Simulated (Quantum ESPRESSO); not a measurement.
# HfGe (P4/mmm) in Quantum ESPRESSO: convergence with wavefunction cutoff

Aim: find how far wavefunction cutoff must go before the results for HfGe settle, at PBEsol. This setting moves, with any that are tied to it; all else stays.

Everything below comes from runs of Quantum ESPRESSO 7.5. Logs are shortened: lines on timing, memory, paths and dates and some standing lists are left out, and cuts for length are marked.

### 1 Starting point

It takes space group P4/mmm (No. 123, tetragonal). Conventional cell: a = 3.220 Å, b = 3.220 Å, c = 4.108 Å, α = 90.00°, β = 90.00°, γ = 90.00°. Hf (site symmetry 4/mmm) has 4 Ge at 2.28 Å as nearest neighbours. Ge (site symmetry 4/mmm) has 4 Hf at 2.28 Å as nearest neighbours.

The cell was built by a generator and needn't be a form met in nature.

### 2 With wavefunction cutoff 18 Ry

File pw.in:

```
&CONTROL
  calculation = 'scf'
  prefix = 'pwscf'
  outdir = './tmp'
  pseudo_dir = './pseudo'
  tprnfor = .true.
  tstress = .true.
  disk_io = 'nowf'
/
&SYSTEM
  ibrav = 0
  nat = 2
  ntyp = 2
  ecutwfc = 18
  ecutrho = 360
  nbnd = 20
  occupations = 'smearing'
  smearing = 'fd'
  degauss = 0.00999582
/
&ELECTRONS
  conv_thr = 4d-10
  electron_maxstep = 120
  mixing_beta = 0.5
/
ATOMIC_SPECIES
Hf   178.4900 hf_pbesol_v1.uspp.F.UPF
Ge    72.6300 ge_pbesol_v1.4.uspp.F.UPF
CELL_PARAMETERS angstrom
   3.2196660000    0.0000000000    0.0000000000
   0.0000000000    3.2196660000    0.0000000000
   0.0000000000    0.0000000000    4.1084277000
ATOMIC_POSITIONS crystal
Hf     0.5000000000    0.5000000000    0.0000000000
Ge     0.0000000000    0.0000000000    0.0000000000
K_POINTS automatic
8 8 7 0 0 0
```

Potentials or basis: GBRV 1.5 PBEsol.

Command:

```bash
> OMP_NUM_THREADS=1 pw.x -in pw.in > pw.out
```

It took 19 s on 1 thread of Arm Neoverse V1, shared host; peak memory 0.26 GiB.

Results:

| Quantity | Value |
| --- | --- |
| Free energy | -5032.7895 eV |
| Pressure | -282.5 GPa |
| Band gap on the k mesh | none (metal or under the smearing width) |

### 3 With wavefunction cutoff 22 Ry

pw.in, as its differences from that of step 2:

```diff
@@ -13,3 +13,3 @@
   ntyp = 2
-  ecutwfc = 18
+  ecutwfc = 22
   ecutrho = 360
```

Potentials or basis: GBRV 1.5 PBEsol.

Command:

```bash
> OMP_NUM_THREADS=1 pw.x -in pw.in > pw.out
```

It took 19 s on 1 thread of Arm Neoverse V1, shared host; peak memory 0.26 GiB.

What came out:

* Free energy: -5048.6798 eV
* Pressure: -44.9 GPa
* Band gap on the k mesh: none (metal or under the smearing width)

### 4 With wavefunction cutoff 27 Ry

pw.in, as its differences from that of step 3:

```diff
@@ -13,3 +13,3 @@
   ntyp = 2
-  ecutwfc = 22
+  ecutwfc = 27
   ecutrho = 360
```

Command:

```bash
> OMP_NUM_THREADS=1 pw.x -in pw.in > pw.out
```

Wall time 25 s (1 thread of Arm Neoverse V1, shared host); peak memory 0.27 GiB.

Results:

```yaml
Free_energy: -5053.0102 eV
Pressure: 35.1 GPa
Band_gap_on_the_k_mesh: none (metal or under the smearing width)
```

### 5 With wavefunction cutoff 31 Ry

pw.in, as its differences from that of step 4:

```diff
@@ -13,3 +13,3 @@
   ntyp = 2
-  ecutwfc = 27
+  ecutwfc = 31
   ecutrho = 360
```

Command:

```bash
> OMP_NUM_THREADS=1 pw.x -in pw.in > pw.out
```

Wall time 27 s (1 thread of Arm Neoverse V1, shared host); peak memory 0.27 GiB.

Results:

```yaml
Free_energy: -5053.6781 eV
Pressure: 51.2 GPa
Band_gap_on_the_k_mesh: none (metal or under the smearing width)
```

### 6 With wavefunction cutoff 36 Ry

pw.in, as its differences from that of step 5:

```diff
@@ -13,3 +13,3 @@
   ntyp = 2
-  ecutwfc = 31
+  ecutwfc = 36
   ecutrho = 360
```

Potentials or basis: GBRV 1.5 PBEsol.

Command:

```bash
> OMP_NUM_THREADS=1 pw.x -in pw.in > pw.out
```

Run time: 29 s. Hardware: 1 thread of Arm Neoverse V1, shared host; peak memory 0.27 GiB.

Results (log left out):

```yaml
Free_energy: -5053.8361 eV
Pressure: 55.8 GPa
Band_gap_on_the_k_mesh: none (metal or under the smearing width)
```

### 7 With wavefunction cutoff 40 Ry

pw.in, as its differences from that of step 6:

```diff
@@ -13,3 +13,3 @@
   ntyp = 2
-  ecutwfc = 36
+  ecutwfc = 40
   ecutrho = 360
```

Command:

```bash
> OMP_NUM_THREADS=1 pw.x -in pw.in > pw.out
```

Wall time 29 s (1 thread of Arm Neoverse V1, shared host); peak memory 0.28 GiB.

The run converged. Its results:

| Property | Result |
| --- | --- |
| Free energy | -5053.8620 eV |
| Pressure | 56.4 GPa |
| Band gap on the k mesh | none (metal or under the smearing width) |

### 8 With wavefunction cutoff 45 Ry

pw.in, as its differences from that of step 7:

```diff
@@ -13,3 +13,3 @@
   ntyp = 2
-  ecutwfc = 40
+  ecutwfc = 45
   ecutrho = 360
```

Command:

```bash
> OMP_NUM_THREADS=1 pw.x -in pw.in > pw.out
```

It took 33 s on 1 thread of Arm Neoverse V1, shared host; peak memory 0.28 GiB.

It converged, with:

* Free energy: -5053.8779 eV
* Pressure: 56.5 GPa
* Band gap on the k mesh: none (metal or under the smearing width)

### 9 With wavefunction cutoff 54 Ry

pw.in, as its differences from that of step 8:

```diff
@@ -13,4 +13,4 @@
   ntyp = 2
-  ecutwfc = 45
-  ecutrho = 360
+  ecutwfc = 54
+  ecutrho = 432
   nbnd = 20
```

Potentials or basis: GBRV 1.5 PBEsol.

Command:

```bash
> OMP_NUM_THREADS=1 pw.x -in pw.in > pw.out
```

It took 47 s on 1 thread of Arm Neoverse V1, shared host; peak memory 0.36 GiB.

It converged, with:

- Free energy: -5053.8857 eV
- Pressure: 56.7 GPa
- Band gap on the k mesh: none (metal or under the smearing width)

### 10 With wavefunction cutoff 68 Ry

pw.in, as its differences from that of step 9:

```diff
@@ -13,4 +13,4 @@
   ntyp = 2
-  ecutwfc = 54
-  ecutrho = 432
+  ecutwfc = 68
+  ecutrho = 544
   nbnd = 20
```

Potentials or basis: GBRV 1.5 PBEsol.

Command:

```bash
> OMP_NUM_THREADS=1 pw.x -in pw.in > pw.out
```

pw.out:

```text
This program is part of the open-source Quantum ESPRESSO suite
     for quantum simulation of materials; please cite
[... 9 lines left out ...]
     --------------------
     sticks:   dense  smooth     PW     G-vecs:    dense   smooth      PW
     Sum        1605     793    241                61533    21697    3631

     Using Slab Decomposition

     bravais-lattice index     =            0
     lattice parameter (alat)  =       6.0843  a.u.
     unit-cell volume          =     287.4047 (a.u.)^3
     number of atoms/cell      =            2
     number of atomic types    =            2
     number of electrons       =        26.00
     number of Kohn-Sham states=           20
     kinetic-energy cutoff     =      68.0000  Ry
     charge density cutoff     =     544.0000  Ry
     scf convergence threshold =      4.0E-10
     mixing beta               =       0.5000
     number of iterations used =            8  plain     mixing
     Exchange-correlation= SLA  PW   PSX  PSC
                           (   1   4  10   8   0   0   0)

     celldm(1)=   6.084287  celldm(2)=   0.000000  celldm(3)=   0.000000
     celldm(4)=   0.000000  celldm(5)=   0.000000  celldm(6)=   0.000000

     crystal axes: (cart. coord. in units of alat)
               a(1) = (   1.000000   0.000000   0.000000 )
               a(2) = (   0.000000   1.000000   0.000000 )
               a(3) = (   0.000000   0.000000   1.276042 )

     reciprocal axes: (cart. coord. in units 2 pi/alat)
               b(1) = (  1.000000  0.000000  0.000000 )
               b(2) = (  0.000000  1.000000  0.000000 )
               b(3) = (  0.000000  0.000000  0.783674 )

     PseudoPot. # 1 for Hf read from file:
     hf_pbesol_v1.uspp.F.UPF
     Pseudo is Ultrasoft + core correction, Zval = 12.0
     Generated by new atomic code, or converted to UPF format
     Using radial grid of  921 points,  8 beta functions with:
                l(1) =   0
                l(2) =   0
                l(3) =   0
                l(4) =   1
                l(5) =   1
                l(6) =   2
                l(7) =   2
                l(8) =   3
     Q(r) pseudized with  6 coefficients,  rinner =    1.200   1.200   1.200
                                                       1.200   1.200   1.200
                                                       1.200

     PseudoPot. # 2 for Ge read from file:
     ge_pbesol_v1.4.uspp.F.UPF
     Pseudo is Ultrasoft + core correction, Zval = 14.0
     Generated by new atomic code, or converted to UPF format
     Using radial grid of  873 points,  6 beta functions with:
                l(1) =   0
                l(2) =   0
                l(3) =   1
                l(4) =   1
                l(5) =   2
                l(6) =   2
     Q(r) pseudized with  8 coefficients,  rinner =    1.400   1.400   1.400
                                                       1.400   1.400

     atomic species   valence    mass     pseudopotential
     Hf               12.00   178.49000     Hf( 1.00)
     Ge               14.00    72.63000     Ge( 1.00)

     16 Sym. Ops., with inversion, found

   Cartesian axes

     site n.     atom                  positions (alat units)
         1        Hf     tau(   1) = (   0.5000000   0.5000000   0.0000000  )
         2        Ge     tau(   2) = (   0.0000000   0.0000000   0.0000000  )

     number of k points=    60  Fermi-Dirac smearing, width (Ry)=  0.0100
                       cart. coord. in units 2pi/alat
        k(    1) = (   0.0000000   0.0000000   0.0000000), wk =   0.0044643
        k(    2) = (   0.0000000   0.0000000   0.1119534), wk =   0.0089286
        k(    3) = (   0.0000000   0.0000000   0.2239067), wk =   0.0089286
        k(    4) = (   0.0000000   0.0000000   0.3358601), wk =   0.0089286
        k(    5) = (   0.0000000   0.1250000   0.0000000), wk =   0.0178571
        k(    6) = (   0.0000000   0.1250000   0.1119534), wk =   0.0357143
[... 52 lines left out ...]
        k(   59) = (  -0.5000000  -0.5000000   0.2239067), wk =   0.0089286
        k(   60) = (  -0.5000000  -0.5000000   0.3358601), wk =   0.0089286

     Dense  grid:    61533 G-vectors     FFT dimensions: (  45,  45,  60)

     Smooth grid:    21697 G-vectors     FFT dimensions: (  32,  32,  45)

     Initial potential from superposition of free atoms

     starting charge      23.9992, renormalised to      26.0000

     negative rho (up, down):  1.152E-01 0.000E+00
     Starting wfcs are   22 randomized atomic wfcs

     Self-consistent Calculation

     iteration #  1     ecut=    68.00 Ry     beta= 0.50
     Davidson diagonalization with overlap
     ethr =  1.00E-02,  avg # of iterations =  4.5

     negative rho (up, down):  1.101E-01 0.000E+00

     total energy              =    -370.35887747 Ry
     estimated scf accuracy    <       3.54433058 Ry

     iteration #  2     ecut=    68.00 Ry     beta= 0.50
     Davidson diagonalization with overlap
     ethr =  1.00E-02,  avg # of iterations =  2.0

     negative rho (up, down):  1.103E-01 0.000E+00

     total energy              =    -371.42243108 Ry
     estimated scf accuracy    <       0.23229041 Ry

     iteration #  3     ecut=    68.00 Ry     beta= 0.50
     Davidson diagonalization with overlap
     ethr =  8.93E-04,  avg # of iterations =  2.2

     negative rho (up, down):  1.108E-01 0.000E+00

     total energy              =    -371.45273025 Ry
     estimated scf accuracy    <       0.01089745 Ry

     iteration #  4     ecut=    68.00 Ry     beta= 0.50
     Davidson diagonalization with overlap
     ethr =  4.19E-05,  avg # of iterations =  3.1
[... 37 lines left out ...]
     negative rho (up, down):  1.114E-01 0.000E+00

     total energy              =    -371.45389441 Ry
     estimated scf accuracy    <       0.00000005 Ry

     iteration #  9     ecut=    68.00 Ry     beta= 0.50
     Davidson diagonalization with overlap
     ethr =  2.01E-10,  avg # of iterations =  2.0

     negative rho (up, down):  1.114E-01 0.000E+00

     total energy              =    -371.45389443 Ry
     estimated scf accuracy    <       0.00000001 Ry

     iteration # 10     ecut=    68.00 Ry     beta= 0.50
     Davidson diagonalization with overlap
     ethr =  4.23E-11,  avg # of iterations =  1.7

     negative rho (up, down):  1.114E-01 0.000E+00

     End of self-consistent calculation

          k = 0.0000 0.0000 0.0000 (  2701 PWs)   bands (ev):

   -49.5791 -18.6978 -18.3358 -18.3358 -12.3620 -12.2628 -12.1457 -12.1083
   -12.1083   0.5314   9.8430   9.9415  11.4128  14.9149  14.9149  14.9752
    15.5336  15.5336  20.7067  22.6851

          k = 0.0000 0.0000 0.1120 (  2689 PWs)   bands (ev):

   -49.5791 -18.7031 -18.3355 -18.3355 -12.3620 -12.2627 -12.1451 -12.1085
   -12.1085   0.5984   9.4048   9.8642  11.9937  14.7646  14.7646  14.9803
    15.6384  15.6384  21.1802  22.3109

          k = 0.0000 0.0000 0.2239 (  2712 PWs)   bands (ev):

   -49.5789 -18.7148 -18.3348 -18.3348 -12.3620 -12.2627 -12.1438 -12.1088
   -12.1088   0.7570   8.6079   9.9127  13.0383  14.5143  14.5143  14.9918
    15.7919  15.7919  20.7014  22.6572

          k = 0.0000 0.0000 0.3359 (  2708 PWs)   bands (ev):

   -49.5787 -18.7242 -18.3342 -18.3342 -12.3620 -12.2626 -12.1427 -12.1091
   -12.1091   0.8936   8.0985   9.9525  14.0100  14.3517  14.3517  15.0011
    15.8820  15.8820  19.2633  21.9750

          k = 0.0000 0.1250 0.0000 (  2708 PWs)   bands (ev):

   -49.5758 -18.6930 -18.4333 -18.3547 -12.3071 -12.2458 -12.1242 -12.1074
   -12.1063   0.8839   9.7336  10.1082  11.0127  12.8385  14.8705  14.9760
    15.3527  18.0574  20.4142  23.4865
[... 285 lines left out ...]
   -49.5405 -18.7949 -18.7210 -18.6163 -12.2669 -12.1338 -12.1266 -12.1254
   -12.1109   2.8282   9.7004  10.7414  11.3561  12.4055  12.4753  15.3192
    17.8142  18.6331  18.6976  20.3489

          k = 0.3750-0.5000 0.1120 (  2732 PWs)   bands (ev):

   -49.5404 -18.7943 -18.7205 -18.6206 -12.2669 -12.1338 -12.1269 -12.1256
   -12.1104   2.8679   9.7843  10.5942  11.3140  12.1933  12.7556  14.8321
    17.8180  18.9547  19.3993  20.7526

          k = 0.3750-0.5000 0.2239 (  2730 PWs)   bands (ev):

   -49.5403 -18.7931 -18.7194 -18.6304 -12.2669 -12.1337 -12.1275 -12.1263
   -12.1090   2.9610  10.0018  10.2130  11.3145  11.7055  13.6217  14.0663
    17.8115  19.1227  20.1841  20.9151

          k = 0.3750-0.5000 0.3359 (  2732 PWs)   bands (ev):

   -49.5401 -18.7920 -18.7184 -18.6382 -12.2668 -12.1337 -12.1280 -12.1268
   -12.1079   3.0400   9.9019  10.2522  11.2658  11.3598  13.5883  14.9329
    17.3500  17.9837  20.0980  21.9959

          k =-0.5000-0.5000 0.0000 (  2712 PWs)   bands (ev):

   -49.5378 -18.7654 -18.7654 -18.6079 -12.3100 -12.1308 -12.1308 -12.1300
   -12.1288   2.5951  10.9278  10.9278  12.1896  12.1896  12.4062  14.1386
    17.9723  17.9955  18.7230  20.3178

          k =-0.5000-0.5000 0.1120 (  2744 PWs)   bands (ev):

   -49.5377 -18.7649 -18.7649 -18.6122 -12.3100 -12.1311 -12.1311 -12.1300
   -12.1282   2.6321  10.9331  10.9331  12.0647  12.0647  12.7335  13.5924
    17.9751  17.9919  19.5116  20.7317

          k =-0.5000-0.5000 0.2239 (  2740 PWs)   bands (ev):

   -49.5375 -18.7636 -18.7636 -18.6218 -12.3100 -12.1317 -12.1317 -12.1300
   -12.1269   2.7182  10.9462  10.9462  11.8067  11.8067  12.6924  13.6824
    17.9526  17.9816  20.7338  20.9496

          k =-0.5000-0.5000 0.3359 (  2760 PWs)   bands (ev):

   -49.5374 -18.7627 -18.7627 -18.6295 -12.3100 -12.1323 -12.1323 -12.1300
   -12.1259   2.7906  10.9591  10.9591  11.6167  11.6167  12.1273  15.0487
    17.5603  17.9868  18.7579  21.8780

     the Fermi energy is    11.3902 ev

!    total energy              =    -371.45389443 Ry
     estimated scf accuracy    <          5.9E-11 Ry
     smearing contrib. (-TS)   =      -0.00589064 Ry
     internal energy E=F+TS    =    -371.44800379 Ry

     The total energy is F=E-TS. E is the sum of the following terms:
     one-electron contribution =    -195.19392272 Ry
     hartree contribution      =     115.94417760 Ry
     xc contribution           =    -133.50437682 Ry
     ewald contribution        =    -158.69388185 Ry

     convergence has been achieved in  10 iterations

     negative rho (up, down):  1.114E-01 0.000E+00

     Forces acting on atoms (cartesian axes, Ry/au):

     atom    1 type  1   force =     0.00000000    0.00000000    0.00000000
     atom    2 type  2   force =     0.00000000    0.00000000    0.00000000

     Total force =     0.000000     Total SCF correction =     0.000000

     Computing stress (Cartesian axis) and pressure

     negative rho (up, down):  1.114E-01 0.000E+00
          total   stress  (Ry/bohr**3)                   (kbar)     P=      567.04
   0.00589408   0.00000000   0.00000000          867.05        0.00        0.00
   0.00000000   0.00589408   0.00000000            0.00      867.05        0.00
   0.00000000   0.00000000  -0.00022410            0.00        0.00      -32.97

=------------------------------------------------------------------------------=
   JOB DONE.
=------------------------------------------------------------------------------=
```

Run time: 60 s. Hardware: 1 thread of Arm Neoverse V1, shared host; peak memory 0.5 GiB.

What came out:

| Property | Result |
| --- | --- |
| Free energy | -5053.8877 eV |
| Pressure | 56.7 GPa |
| Band gap on the k mesh | none (metal or under the smearing width) |

### 11 Result

| wavefunction cutoff | energy less the tightest run, at zero smearing (meV/atom) | pressure (GPa) | SCF cycles | CPU time (s) | peak memory (GiB) |
| --- | --- | --- | --- | --- | --- |
| 18 Ry | 10548.09 | -282.49 | 10 | 19 | 0.26 |
| 22 Ry | 2603.78 | -44.86 | 10 | 19 | 0.26 |
| 27 Ry | 438.76 | 35.10 | 10 | 25 | 0.27 |
| 31 Ry | 104.80 | 51.22 | 10 | 27 | 0.27 |
| 36 Ry | 25.79 | 55.84 | 10 | 29 | 0.27 |
| 40 Ry | 12.82 | 56.37 | 10 | 29 | 0.28 |
| 45 Ry | 4.92 | 56.55 | 10 | 33 | 0.28 |
| 54 Ry | 1.02 | 56.75 | 10 | 47 | 0.36 |
| 68 Ry | 0.00 | 56.70 | 10 | 60 | 0.5 |

Against the tightest run, the pressure stays within 0.1 GPa from 54 Ry on. Not settled before the last step: the energy (to 1 meV/atom). The tightest run that finished is the yardstick and may itself not be fully converged.

Caveats: the pressure on the cell as given is tens of GPa.
